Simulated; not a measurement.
## KClO₄, space group F-43m: a scan of the energy under strain, step by step

Computed with the program's Python interface.

Run as a notebook:

**Cell 1**
```python
import dft
import numpy as np
```

**Cell 2**
```python
vectors0 = np.array([
    [0.0, 3.735, 3.735],
    [3.735, 0.0, 3.735],
    [3.735, 3.735, 0.0],
])
sites = [
    ("K", (0.5, 0.5, 0.5)),
    ("Cl", (0.0, 0.0, 0.0)),
    ("O", (0.127, 0.127, 0.127)),
    ("O", (0.619, 0.127, 0.127)),
    ("O", (0.127, 0.127, 0.619)),
    ("O", (0.127, 0.619, 0.127)),
]
```

**Cell 3**
```python
def make_crystal(cell):
    crystal = dft.Crystal(lattice=dft.Lattice.of(cell))
    for symbol, position in sites:
        crystal = crystal.atom(symbol, position)
    return crystal

# clamped ions: the fractional positions stay as typed
values = np.linspace(-0.03, 0.03, 5)
energies = []
for d in values:
    strain = d / 2 * (np.ones((3, 3)) - np.eye(3))
    cell = vectors0 @ (np.eye(3) + strain)
    job = (
        make_crystal(cell).calculation()
        .functional(dft.Functional.PBESOL)
        .pseudopotentials("paw")
        .occupations("Fermi-Dirac")
        .basis(520)
        .kpoints(8, 8, 8)
    )
    data = job.run().report
    energies.append(data["free_energy_ev"] / len(sites))
    print(f"d = {d:+.4f}  F = {energies[-1]:.5f} eV/atom")
energies = np.array(energies)
```
Output:
```text
d = -0.0300  F = -801.98693 eV/atom
d = -0.0150  F = -801.99058 eV/atom
d = +0.0000  F = -801.99176 eV/atom
d = +0.0150  F = -801.99063 eV/atom
d = +0.0300  F = -801.98731 eV/atom
```

**Cell 4**
```python
for value, e in zip(values, energies):
    print(f"strain {value:7.3f}   E - Emin = {1000 * (e - energies.min()):9.3f} meV/atom")
np.savetxt("strain.csv", np.column_stack([values, energies]), fmt="%.6f", delimiter=",", header="strain,energy_eV_per_atom")
curvature = 2 * np.polyfit(values, energies, 3)[1]
volume = abs(np.linalg.det(vectors0)) / len(sites)
print(f"d2E/dd2 over the volume: {curvature / volume * 160.21766:.1f} GPa")
```
Output:
```text
strain  -0.030   E - Emin =     4.832 meV/atom
strain  -0.015   E - Emin =     1.180 meV/atom
strain   0.000   E - Emin =     0.000 meV/atom
strain   0.015   E - Emin =     1.131 meV/atom
strain   0.030   E - Emin =     4.453 meV/atom
d2E/dd2 over the volume: 95.2 GPa
```

It writes `strain.csv`:
```csv
# strain,energy_eV_per_atom
-0.030000,-801.986932
-0.015000,-801.990584
0.000000,-801.991763
0.015000,-801.990632
0.030000,-801.987310
```

Against the unstrained cell the energy per atom changes by +4.83 meV at one end of the scan and +4.45 meV at the other, and its second derivative over the volume is 95.2 GPa.

Absolute energies stand on the zero of these potentials, so only differences at equal settings mean something. The curvature belongs to this strain pattern and to the cell's stress; it equals a single elastic constant only for simple patterns. The structure is a deposited one; some such entries were measured under pressure or heat, so a shift against it needn't be the functional's error alone. The ions keep their fractional positions (clamped ions). Wall time of the script: 79 s on 1 thread of Arm Neoverse V1, with other jobs on the host, peak memory 0.52 GiB.
